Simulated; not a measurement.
**MgS3: what a guessed cell relaxes into**

Where does this trial cell of MgS3 go when cell and atoms are let free?

Program: an electronic-structure code. Level of theory: DFT PBE, scalar-relativistic, plane waves, PAW. These are calculated values, not measurements.

**1. The starting structure**

Symmetry: I4/mmm, No. 139, tetragonal system. The conventional cell has a = 5.298 Å, b = 5.298 Å, c = 7.396 Å, α = 90.00°, β = 90.00°, γ = 90.00°. Around Mg (site symmetry 4/mmm) lie 4 S at 2.65 Å. Around S (site symmetry mmm) lie 2 Mg at 2.65 Å and 2 S at 2.65 Å. S (site symmetry 4/mmm) is surrounded by 4 S at 2.65 Å.

Structure file:

```
Mg S
1.0
    -2.64889    2.64889    3.69800
     2.64889   -2.64889    3.69800
     2.64889    2.64889   -3.69800
Mg S
1 3
Direct
  0.00000 0.00000 0.00000
  0.50000 0.00000 0.50000
  0.00000 0.50000 0.50000
  0.50000 0.50000 0.00000
```

A structure generator made this guess: random cell by space group and Wyckoff sites (I4/mmm, No. 139). The dimensions are guesses.

**2. A first look at the guess**

Input file input.yaml:

```yaml
crystal:
  lattice:
    - [-2.64888624, 2.64888624, 3.69800279]
    - [2.64888624, -2.64888624, 3.69800279]
    - [2.64888624, 2.64888624, -3.69800279]
  atoms:
    - { symbol: Mg, position: [0.0, 0.0, 0.0] }
    - { symbol: S, position: [0.5, 0.0, 0.5] }
    - { symbol: S, position: [0.0, 0.5, 0.5] }
    - { symbol: S, position: [0.5, 0.5, 0.0] }
basis:
  ecutwfc: 420
kpoints:
  mp_grid: { grid: [4, 4, 4] }
hamiltonian:
  xc: pbe
scf:
  occupations: { method: gaussian, width: 0.1 }
  lower_state_search: "off"
output:
  forces: true
  stress: true
  eigenvalues: true
```

On the command line:

```console
dft run input.yaml --threads 1 --pin off --max-ram 2560MiB --backend cpu --events-out ev --progress --plain --runs-dir out
```

The program printed (excerpt; [...] marks lines left out):

```text
[...]
SCF converged after 7 iterations
Free energy (F): -4630.386654 eV
[...]
E sigma→0 (E₀):  -4630.378760 eV
Entropy (-TS):   -0.015787 eV (-3.947 meV/atom)
Fermi energy:    2.943581 eV
[...]
--- Forces (eV/Å), atoms counted from 1 ---
  atom   1  Mg    -0.00000000    -0.00000000    -0.00000000
  atom   2  S      0.00000000    -0.00000000    -0.00000000
  atom   3  S      0.00000000    -0.00000000    -0.00000000
  atom   4  S      0.00000000     0.00000000     0.00000000
[...]
--- Stress (GPa, compression-positive) ---
      -10.930047       0.000000       0.000000
        0.000000     -10.930047       0.000000
        0.000000      -0.000000      -2.932053
  P = ⅓ Tr σ = -8.2640 GPa (-82.640 kbar)
--- Band table (eV; the first three rows and the last of 13) ---
  k-point 0: bands = ["-73.1395", "-39.9638", "-39.8577", "-39.8577", "-10.3421", "-8.0447", "-6.7607", "-1.4945", "-1.4945", "1.1439", "1.1439", "1.2263", "1.5074", "3.2711", "4.5211", "6.7923", "6.7923", "8.1318"]
[...]
```

Run time: 1.4 s. Hardware: 1 thread of Intel Xeon Platinum 8488C (Sapphire Rapids), shared host; peak memory 0.39 GiB.

From the probe: pressure -8.3 GPa, largest force 0.00 eV/Å, gap on this mesh none (metal). A cheap, loose relaxation comes first.

**3. Coarse relaxation**

Changes to input.yaml since step 2:

```diff
@@ -23 +23,6 @@
   eigenvalues: true
+relax:
+  adjacent_minimum: "off"
+  f_tol: 0.04
+  max_steps: 70
+  cell: { stress_tol: 0.4 }
```

On the command line:

```console
dft run input.yaml --threads 1 --pin off --max-ram 2560MiB --backend cpu --events-out ev --progress --plain --runs-dir out
```

The program printed:

```text
Warning: RAYON_NUM_THREADS=1 ignored (pool sized by the plan → 1); use --threads N
Engine: dft, x86_64-unknown-linux-gnu
Pseudopotentials: kind: paw
Pseudopotential: Mg, paw, valence charge 10, recommended cutoff 420 eV (normal), Mg.paw
Pseudopotential: S, paw, valence charge 6, recommended cutoff 420 eV (normal), S.paw
Functional definition: PBE
  parameter kappa = 0.804
  parameter beta = 0.06672455060314922
  exchange = pbe_x(kappa = kappa, mu = beta*pi^2/3)
  correlation = pbe_c(beta = beta)
Crystal: 4 atoms, lattice volume = 103.790 Å³
Basis set: ecut = 420 eV, 2053 PW (Γ), exchange–correlation on 72×72×72 points (8 copies of the dense FFT grid, shifted against one another)
Bands: 18, of which v1, the nominal top of the filled ones, is band 14 counted from 1 (13 counted from 0)
Symmetry: 16 space group operations
Space group: I4/mmm (ITA 139), of the structure as read, at distance tolerance 4.7e-5 Å
k-points: 13 of 64
Non-local potential: Mg, projectors of the file, l = 0: 3, l = 1: 2, l = 2: 1
Non-local potential: S, projectors of the file, l = 0: 2, l = 1: 2, l = 2: 2
PAW form: soft (Blöchl's): semilocal exchange-correlation on the pseudo side does not see the compensation charge
PAW one-centre angular grid: Mg, 110 points (default); XC on 64 Gauss nodes
PAW one-centre angular grid: S, 110 points (default); XC on 64 Gauss nodes
Initial density: superposition of atomic densities (neutral atoms: chi_scale 0, normalization atom), corrected by the library's trained network
Initial wavefunctions: pseudopotential atomic-orbital guess
Functional: x = pbe(κ = 0.804, μ = 0.2195149727645171), c = pbe(β = 0.06672455060314922)
SCF iter   1: F=—  HF=-4630.408987 eV  |F-HF|=—  |Δ(HF+E_count)|=         —  Δρ=7.09e-3  dr2=6.92e-2  ethr=1.77e-3  ⟨swp⟩=5.8  Hψ=1180  notcnv=0
preconditioner: auto → LDOS  [insulator: Δε(μ)=0.115 eV  Ē_g=8.150 eV  σ=0.100 eV  W_gap=0.56  n_scr=14 (ndim 8)  ℏωp=16.3 eV  f_vac=0.024  D(μ)=3.05/eV (n_scr^D=14)  ε∞_Penn≈5.0  β→1.0]
SCF iter   2: F=—  HF=-4630.390350 eV  |F-HF|=—  |Δ(HF+E_count)|=   1.86e-2  Δρ=3.06e-3  dr2=1.51e-2  ethr=2.47e-4  ⟨swp⟩=2.0  Hψ=520  notcnv=0
SCF iter   3: F=—  HF=-4630.386806 eV  |F-HF|=—  |Δ(HF+E_count)|=   3.54e-3  Δρ=7.45e-4  dr2=1.08e-3  ethr=5.38e-5  ⟨swp⟩=2.0  Hψ=345  notcnv=0
SCF iter   4: F=—  HF=-4630.386714 eV  |F-HF|=—  |Δ(HF+E_count)|=   9.16e-5  Δρ=2.48e-4  dr2=6.69e-5  ethr=3.86e-6  ⟨swp⟩=1.9  Hψ=330  notcnv=0
SCF iter   5: F=—  HF=-4630.386655 eV  |F-HF|=—  |Δ(HF+E_count)|=   5.94e-5  Δρ=6.80e-5  dr2=1.05e-5  ethr=2.39e-7  ⟨swp⟩=2.0  Hψ=358  notcnv=0
SCF iter   6: F=—  HF=-4630.386654 eV  |F-HF|=—  |Δ(HF+E_count)|=   1.26e-6  Δρ=1.62e-5  dr2=4.94e-7  ethr=3.76e-8  ⟨swp⟩=2.5  Hψ=347  notcnv=0
SCF iter   7: F=-4630.386654 eV  HF=-4630.386654 eV  |F-HF|=5.82e-8  |Δ(HF+E_count)|=   2.90e-8  Δρ=5.72e-6  dr2=7.12e-8  ethr=3.57e-10  ⟨swp⟩=5.0  Hψ=1016  notcnv=0
SCF 1 converged in 7 iterations: F = -4630.386654 eV  dr2 = 7.12e-8
relax step   1: F+E_penalty+E_count = -4630.38665378 eV  Δ(F+E_penalty+E_count) = +0.000e0 eV  max|allowed force component| = 1.883e-29 eV/Å  Δτ_max = 0.0000 Å  P = -8.264 GPa  Ω = 103.790 Å³  (7 SCF iters, dr2 threshold 1.00e-7 eV, accepted)
Crystal: 4 atoms, lattice volume = 91.173 Å³
Basis set: ecut = 420 eV, 1807 PW (Γ), exchange–correlation on 72×72×72 points (8 copies of the dense FFT grid, shifted against one another)
Initial density: handed on by an earlier stage of this run
Initial wavefunctions: those handed on with the density
iter 1 solved again at ethr=3.80e-4 eV; its pass at ethr=3.10e-3 eV (dr2=1.06e-1 eV) is discarded
SCF iter   1: F=—  HF=-4630.958505 eV  |F-HF|=—  |Δ(HF+E_count)|=         —  Δρ=6.92e-3  dr2=1.07e-1  ethr=3.80e-4  ⟨swp⟩=1.0  Hψ=1385  notcnv=0
preconditioner: auto → Kerker (q_TF=auto, 2.241 Å⁻¹)  [metal: Δε(μ)=0.020 eV  Ē_g=8.842 eV  σ=0.100 eV  W_gap=0.11  n_scr=14 (ndim 8)  ℏωp=17.4 eV  f_vac=0.000  D(μ)=2.28/eV (n_scr^D=14)]
SCF iter   2: F=—  HF=-4630.939166 eV  |F-HF|=—  |Δ(HF+E_count)|=   1.93e-2  Δρ=4.38e-3  dr2=4.76e-2  ethr=3.80e-4  ⟨swp⟩=1.8  Hψ=249  notcnv=0
SCF iter   3: F=—  HF=-4630.924309 eV  |F-HF|=—  |Δ(HF+E_count)|=   1.49e-2  Δρ=1.05e-3  dr2=2.32e-3  ethr=1.70e-4  ⟨swp⟩=2.6  Hψ=365  notcnv=0
SCF iter   4: F=—  HF=-4630.923845 eV  |F-HF|=—  |Δ(HF+E_count)|=   4.64e-4  Δρ=3.46e-4  dr2=2.12e-4  ethr=8.29e-6  ⟨swp⟩=2.6  Hψ=393  notcnv=0
SCF iter   5: F=—  HF=-4630.923925 eV  |F-HF|=—  |Δ(HF+E_count)|=   7.95e-5  Δρ=1.02e-4  dr2=1.79e-5  ethr=7.56e-7  ⟨swp⟩=2.6  Hψ=401  notcnv=0
SCF iter   6: F=—  HF=-4630.923937 eV  |F-HF|=—  |Δ(HF+E_count)|=   1.25e-5  Δρ=2.41e-5  dr2=7.83e-7  ethr=6.41e-8  ⟨swp⟩=2.7  Hψ=400  notcnv=0
SCF iter   7: F=-4630.923938 eV  HF=-4630.923938 eV  |F-HF|=9.57e-9  |Δ(HF+E_count)|=   5.24e-7  Δρ=7.96e-6  dr2=7.57e-8  ethr=1.43e-9  ⟨swp⟩=6.2  Hψ=1131  notcnv=0
SCF 2 converged in 7 iterations: F = -4630.923938 eV  dr2 = 7.57e-8
relax step   2: F+E_penalty+E_count = -4630.92393753 eV  Δ(F+E_penalty+E_count) = -5.373e-1 eV  max|allowed force component| = 3.880e-30 eV/Å  Δτ_max = 0.0000 Å  P = -3.548 GPa  Ω = 91.173 Å³  energy of the carried Pulay correction = +1.869e-4 eV  (7 SCF iters, dr2 threshold 4.00e-7 eV, accepted)
Crystal: 4 atoms, lattice volume = 81.675 Å³
Basis set: ecut = 420 eV, 1599 PW (Γ), exchange–correlation on 72×72×72 points (8 copies of the dense FFT grid, shifted against one another)
iter 1 solved again at ethr=1.04e-4 eV; its pass at ethr=3.10e-3 eV (dr2=2.91e-2 eV) is discarded
SCF iter   1: F=—  HF=-4631.025594 eV  |F-HF|=—  |Δ(HF+E_count)|=         —  Δρ=4.71e-3  dr2=2.87e-2  ethr=1.04e-4  ⟨swp⟩=1.0  Hψ=1384  notcnv=0
preconditioner: auto → Kerker (q_TF=auto, 2.282 Å⁻¹)  [metal: Δε(μ)=0.034 eV  Ē_g=9.343 eV  σ=0.100 eV  W_gap=0.19  n_scr=14 (ndim 8)  ℏωp=18.4 eV  f_vac=0.000  D(μ)=3.45/eV (n_scr^D=26)]
SCF iter   2: F=—  HF=-4631.018476 eV  |F-HF|=—  |Δ(HF+E_count)|=   7.12e-3  Δρ=3.02e-3  dr2=1.41e-2  ethr=1.02e-4  ⟨swp⟩=1.4  Hψ=240  notcnv=0
SCF iter   3: F=—  HF=-4631.013226 eV  |F-HF|=—  |Δ(HF+E_count)|=   5.25e-3  Δρ=7.28e-4  dr2=1.03e-3  ethr=5.03e-5  ⟨swp⟩=2.1  Hψ=379  notcnv=0
SCF iter   4: F=—  HF=-4631.012993 eV  |F-HF|=—  |Δ(HF+E_count)|=   2.33e-4  Δρ=2.84e-4  dr2=9.72e-5  ethr=3.67e-6  ⟨swp⟩=2.8  Hψ=427  notcnv=0
SCF iter   5: F=—  HF=-4631.013055 eV  |F-HF|=—  |Δ(HF+E_count)|=   6.21e-5  Δρ=6.37e-5  dr2=3.81e-6  ethr=3.47e-7  ⟨swp⟩=2.7  Hψ=420  notcnv=0
SCF iter   6: F=-4631.013061 eV  HF=-4631.013061 eV  |F-HF|=1.25e-7  |Δ(HF+E_count)|=   5.69e-6  Δρ=1.16e-5  dr2=1.44e-7  ethr=1.43e-9  ⟨swp⟩=4.2  Hψ=1186  notcnv=0
SCF 3 converged in 6 iterations: F = -4631.013061 eV  dr2 = 1.44e-7
relax step   3: F+E_penalty+E_count = -4631.01306128 eV  Δ(F+E_penalty+E_count) = -8.912e-2 eV  max|allowed force component| = 3.612e-30 eV/Å  Δτ_max = 0.0000 Å  P = +1.258 GPa  Ω = 81.675 Å³  energy of the carried Pulay correction = +3.377e-4 eV  (6 SCF iters, dr2 threshold 4.00e-7 eV, accepted)
[... 12 lines left out ...]
relax step   4: F+E_penalty+E_count = -4631.14025597 eV  Δ(F+E_penalty+E_count) = -1.272e-1 eV  max|allowed force component| = 5.219e-29 eV/Å  Δτ_max = 0.0000 Å  P = +0.840 GPa  Ω = 78.258 Å³  energy of the carried Pulay correction = +3.880e-4 eV  (6 SCF iters, dr2 threshold 4.00e-7 eV, accepted)
[... 11 lines left out ...]
relax step   5: F+E_penalty+E_count = -4631.33918940 eV  Δ(F+E_penalty+E_count) = -1.989e-1 eV  max|allowed force component| = 1.896e-29 eV/Å  Δτ_max = 0.0000 Å  P = +0.284 GPa  Ω = 75.179 Å³  energy of the carried Pulay correction = +4.346e-4 eV  (6 SCF iters, dr2 threshold 4.00e-7 eV, accepted)
[... 12 lines left out ...]
relax step   6: F+E_penalty+E_count = -4631.54161662 eV  Δ(F+E_penalty+E_count) = -2.024e-1 eV  max|allowed force component| = 3.994e-30 eV/Å  Δτ_max = 0.0000 Å  P = -0.687 GPa  Ω = 72.992 Å³  energy of the carried Pulay correction = +4.656e-4 eV  (6 SCF iters, dr2 threshold 4.00e-7 eV, accepted)
[... 12 lines left out ...]
relax step   7: F+E_penalty+E_count = -4631.52939068 eV  Δ(F+E_penalty+E_count) = +1.223e-2 eV  max|allowed force component| = 1.952e-29 eV/Å  Δτ_max = 0.0000 Å  P = +2.392 GPa  Ω = 68.865 Å³  energy of the carried Pulay correction = +5.382e-4 eV  (6 SCF iters, dr2 threshold 4.00e-7 eV, rejected (line search))
[... 11 lines left out ...]
relax step   8: F+E_penalty+E_count = -4631.57178277 eV  Δ(F+E_penalty+E_count) = -3.017e-2 eV  max|allowed force component| = 4.712e-29 eV/Å  Δτ_max = 0.0000 Å  P = -0.057 GPa  Ω = 71.493 Å³  energy of the carried Pulay correction = +4.902e-4 eV  (6 SCF iters, accepted)
Basis set: ecut = 420 eV, 1405 PW (Γ), exchange–correlation on 64×64×64 points (8 copies of the dense FFT grid, shifted against one another)
Initial wavefunctions: pseudopotential atomic-orbital guess (no wavefunctions were taken with the density)
iter 1 solved again at ethr=1.80e-7 eV; its pass at ethr=3.10e-3 eV (dr2=5.04e-5 eV) is discarded
SCF iter   1: F=—  HF=-4631.571132 eV  |F-HF|=—  |Δ(HF+E_count)|=         —  Δρ=9.23e-5  dr2=4.86e-7  ethr=1.80e-7  ⟨swp⟩=3.2  Hψ=1797  notcnv=0
preconditioner: auto → none  [insulator: Δε(μ)=0.246 eV  Ē_g=9.554 eV  σ=0.100 eV  W_gap=0.52  n_scr=14 (ndim 8)  ℏωp=19.6 eV  f_vac=0.000  D(μ)=3.14/eV (n_scr^D=18)  ε∞_Penn≈5.2]
SCF iter   2: F=—  HF=-4631.571131 eV  |F-HF|=—  |Δ(HF+E_count)|=   9.07e-7  Δρ=4.59e-5  dr2=1.19e-7  ethr=1.74e-9  ⟨swp⟩=2.4  Hψ=418  notcnv=0
iter 3 did not close the SCF: its close was put off for the readings that it lacked (scf_convergence_deferred on its scf_iter line)
SCF iter   3: F=-4631.571132 eV  HF=-4631.571132 eV  |F-HF|=6.66e-9  |Δ(HF+E_count)|=   9.45e-7  Δρ=3.68e-6  dr2=8.94e-10  ethr=4.25e-10  ⟨swp⟩=2.2  Hψ=413  notcnv=0
iter 4 did not close the SCF: its close was put off for the readings that it lacked (scf_convergence_deferred on its scf_iter line)
SCF iter   4: F=-4631.571132 eV  HF=-4631.571132 eV  |F-HF|=1.64e-11  |Δ(HF+E_count)|=   6.81e-9  Δρ=2.43e-7  dr2=1.06e-11  ethr=3.19e-12  ⟨swp⟩=2.0  Hψ=416  notcnv=0
iter 5 did not close the SCF: its close was put off for the readings that it lacked (scf_convergence_deferred on its scf_iter line)
SCF iter   5: F=-4631.571132 eV  HF=-4631.571132 eV  |F-HF|=1.82e-12  |Δ(HF+E_count)|=  1.82e-11  Δρ=7.04e-8  dr2=6.74e-13  ethr=1.00e-12  ⟨swp⟩=1.0  Hψ=234  notcnv=0
iter 6 did not close the SCF: its close was put off for the readings that it lacked (scf_convergence_deferred on its scf_iter line)
SCF iter   6: F=-4631.571132 eV  HF=-4631.571132 eV  |F-HF|=0.00e0  |Δ(HF+E_count)|=  1.82e-12  Δρ=1.11e-8  dr2=2.07e-14  ethr=1.00e-12  ⟨swp⟩=1.0  Hψ=234  notcnv=0
SCF iter   7: F=-4631.571132 eV  HF=-4631.571132 eV  |F-HF|=9.09e-13  |Δ(HF+E_count)|=  9.09e-13  Δρ=1.41e-9  dr2=1.45e-15  ethr=1.00e-12  ⟨swp⟩=1.0  Hψ=520  notcnv=0
SCF 9 converged in 7 iterations: F = -4631.571132 eV  dr2 = 1.45e-15
relax step   9: F+E_penalty+E_count = -4631.57113236 eV  Δ(F+E_penalty+E_count) = +6.504e-4 eV  max|allowed force component| = 4.711e-29 eV/Å  Δτ_max = 0.0000 Å  P = -0.054 GPa  Ω = 71.493 Å³  stress off target by 1.09e-1 GPa  SCF on the basis re-selected at this cell (its energy is not comparable with the rows above)  (7 SCF iters)
basis re-selected at this cell: Δ(F+E_penalty+E_count) = +6.504e-4 eV, ΔP = +0.002 GPa vs the last step (what re-selecting the basis moved, of the pressure what is left beyond the Pulay correction that the steps carried, after the strain that the cell walked since its last selection, with what the two solves' SCF thresholds leave and, on support functions, any second-order correction that the steps lacked; it is no measure of the basis error at this ecutwfc). The dense FFT grid was sized anew with the basis: this SCF ran on 32×32×32 points, the steps before it on 36×36×36, so part of this shift can come from that change (see relax.cell in the input reference). This SCF's stress stands 1.09e-1 GPa from its target on what of the cell is left free (relax.cell.stress_tol is 4.00e-1 GPa) and its largest allowed force component is 4.71e-29 eV/Å (relax.f_tol is 4.00e-2 eV/Å): within both
SCF converged after 7 iterations
Free energy (F): -4631.571132 eV
Harris-Foulkes:  -4631.571132 eV  (|F-HF|=9.09e-13)
Internal energy: -4631.555414 eV  (E = F + TS)
E sigma→0 (E₀):  -4631.563273 eV
Entropy (-TS):   -0.015718 eV (-3.930 meV/atom)
Fermi energy:    7.883076 eV
--- Per-component energies (eV) ---
  E_band       = -321.866811
  E_kinetic    = 393.228934
  E_local      = -1881.676535  (includes V_loc(G=0)·N_el)
  E_nonlocal   = 182.243301
  E_hartree    = 663.338182
  E_xc         = -319.674883
  E_vxc        = -299.000220  (∫ρ·V_xc dr)
  E_paw        = -2093.253539  (= ΣΔE_a)
  E_vpaw       = -43.338658  (= ΣTr[D̂ρ^β])
  E_aug_tail   = 0.000004  (compensation charges beyond the density's cutoff)
  E_ewald      = -1575.760878
  E_smearing   = -0.015718  (= −TS)
  E_closure    = -0.000000  (closes the sum)
  Σ components = -4631.571132   (vs F -4631.571132, Δ=0.00e0)
--- Forces (eV/Å), atoms counted from 1 ---
  atom   1  Mg     0.00000000     0.00000000     0.00000000
  atom   2  S     -0.00000000     0.00000000     0.00000000
  atom   3  S      0.00000000    -0.00000000    -0.00000000
  atom   4  S     -0.00000000    -0.00000000     0.00000000
  max |Σ_I F_I| component: 5.46e-29 eV/Å
--- Stress (GPa, compression-positive) ---
       -0.027044       0.000000       0.000000
        0.000000      -0.027044      -0.000000
        0.000000      -0.000000      -0.108941
  P = ⅓ Tr σ = -0.0543 GPa (-0.543 kbar)
--- Band table (eV; the first three rows and the last of 13) ---
  k-point 0: bands = ["-68.3629", "-35.1334", "-35.1096", "-35.1096", "-8.0451", "-3.8565", "-3.1023", "1.7785", "1.7785", "3.0786", "4.4463", "4.4463", "4.6194", "9.0869", "9.1683", "10.6679", "10.6679", "10.7703"]
  k-point 1: bands = ["-68.3629", "-35.1335", "-35.1098", "-35.1096", "-7.5361", "-4.2265", "-4.2003", "2.7511", "2.9590", "3.0855", "3.1712", "4.2816", "4.9399", "8.8410", "9.1313", "9.1796", "10.5166", "12.0859"]
  k-point 2: bands = ["-68.3629", "-35.1335", "-35.1099", "-35.1097", "-6.3278", "-5.8866", "-4.4834", "2.2251", "2.4729", "3.9981", "4.9423", "5.6342", "5.7328", "6.2280", "6.2649", "9.3063", "12.8965", "13.5515"]
  k-point 12: bands = ["-68.3629", "-35.1336", "-35.1098", "-35.1098", "-6.6848", "-5.6721", "-2.8177", "0.6190", "0.6190", "1.0526", "5.2723", "5.2723", "6.2245", "9.5896", "9.7809", "11.3825", "11.3825", "13.1604"]
--- Relaxed structure (8 steps of the walk, 7 accepted, 1 SCFs on fresh bases) ---
  F+E_penalty+E_count = -4631.57113236 eV   max|allowed force component| = 4.711e-29 eV/Å   (the final SCF, on the basis selected at the relaxed cell)
  cell:  # Å, volume = 71.4929 Å³
    - [-2.5339362712935487, 2.5339362712935487, 2.783631984667236]
    - [2.5339362712935487, -2.5339362712935487, 2.783631984667236]
    - [2.5339362712935487, 2.5339362712935487, -2.783631984667236]
  atoms:
    - { symbol: Mg, position: [2.4724642608385097e-33, 7.97573864175924e-34, 2.616005785591968e-33] }
    - { symbol: S, position: [0.5, -2.5570398190335857e-34, 0.5] }
    - { symbol: S, position: [-2.0024728719068547e-33, 0.5, 0.5] }
    - { symbol: S, position: [0.5000000000000001, 0.5000000000000001, -1.630425088365007e-33] }
```

Wall time 15 s (1 thread of Intel Xeon Platinum 8488C (Sapphire Rapids), shared host); peak memory 0.4 GiB.

Relaxation path:

| step | E - E(step 1) (eV/cell) | largest force component (eV/Å) | pressure (GPa) | volume (Å³) |
| --- | --- | --- | --- | --- |
| 1 | 0.0000 | 0.0000 | -8.26 | 103.79 |
| 2 | -0.5373 | 0.0000 | -3.55 | 91.17 |
| 3 | -0.6264 | 0.0000 | 1.26 | 81.68 |
| 4 | -0.7536 | 0.0000 | 0.84 | 78.26 |
| 5 | -0.9525 | 0.0000 | 0.28 | 75.18 |
| 6 | -1.1550 | 0.0000 | -0.69 | 72.99 |
| 7 | -1.1427 | 0.0000 | 2.39 | 68.86 |
| 8 | -1.1851 | 0.0000 | -0.06 | 71.49 |
| 9 | -1.1845 | 0.0000 | -0.05 | 71.49 |

Step 1 is the start. Step 9 repeats the geometry before it on a plane-wave basis chosen anew for that cell, so its energy need not be comparable with the rows above. Step 7 was tried and not accepted.

Lengths and angles in the start's conventional setting:

|  | before | after | change |
| --- | --- | --- | --- |
| a (Å) | 5.298 | 5.068 | -4.3 % |
| b (Å) | 5.298 | 5.068 | -4.3 % |
| c (Å) | 7.396 | 5.567 | -24.7 % |
| volume (Å³/atom) | 25.95 | 17.87 | -31.1 % |
| shortest distance (Å) | 2.649 | 2.534 | -4.3 % |
| space group (0.01 Å) | I4/mmm | I4/mmm | same |

The run keeps the 16 symmetry operations of the start, so it could not have lowered the symmetry.

**4. Another rough relaxation**

The end of the coarse run is made exact in the group found at a tolerance of 0.06 Å and reduced to its primitive cell.

Changes to input.yaml since step 3:

```diff
@@ -2,5 +2,5 @@
   lattice:
-    - [-2.64888624, 2.64888624, 3.69800279]
-    - [2.64888624, -2.64888624, 3.69800279]
-    - [2.64888624, 2.64888624, -3.69800279]
+    - [-2.5339362713, 2.5339362713, 2.7836319847]
+    - [2.5339362713, -2.5339362713, 2.7836319847]
+    - [2.5339362713, 2.5339362713, -2.7836319847]
   atoms:
@@ -13,3 +13,3 @@
 kpoints:
-  mp_grid: { grid: [4, 4, 4] }
+  mp_grid: { grid: [6, 6, 6] }
 hamiltonian:
```

On the command line:

```console
dft run input.yaml --threads 1 --pin off --max-ram 2560MiB --backend cpu --events-out ev --progress --plain --runs-dir out
```

The program printed (excerpt; [...] marks lines left out):

```text
[...]
relax step   4: F+E_penalty+E_count = -4631.39094223 eV  Δ(F+E_penalty+E_count) = +1.184e-5 eV  max|allowed force component| = 4.697e-29 eV/Å  Δτ_max = 0.0000 Å  P = +0.026 GPa  Ω = 71.059 Å³  stress off target by 4.27e-2 GPa  SCF on the basis re-selected at this cell (its energy is not [...]
SCF converged after 4 iterations
Free energy (F): -4631.390942 eV
[...]
E sigma→0 (E₀):  -4631.384522 eV
[...]
    - [-2.547377601765148, 2.547377601765148, 2.7376301860144183]
    - [2.547377601765148, -2.547377601765148, 2.7376301860144183]
    - [2.547377601765148, 2.547377601765148, -2.7376301860144183]
  atoms:
    - { symbol: Mg, position: [-1.0810572498969807e-36, 1.1456652402673992e-36, 2.22672249016438e-36] }
    - { symbol: S, position: [0.5, -3.3319760836165326e-35, 0.5] }
    - { symbol: S, position: [-7.21548719550938e-36, 0.5, 0.5] }
    - { symbol: S, position: [0.5000000000000001, 0.5000000000000001, -1.8370981560425926e-35] }
```

Run time: 7.8 s. Hardware: 1 thread of Intel Xeon Platinum 8488C (Sapphire Rapids), shared host; peak memory 0.41 GiB.

[end of part 1 of 3]
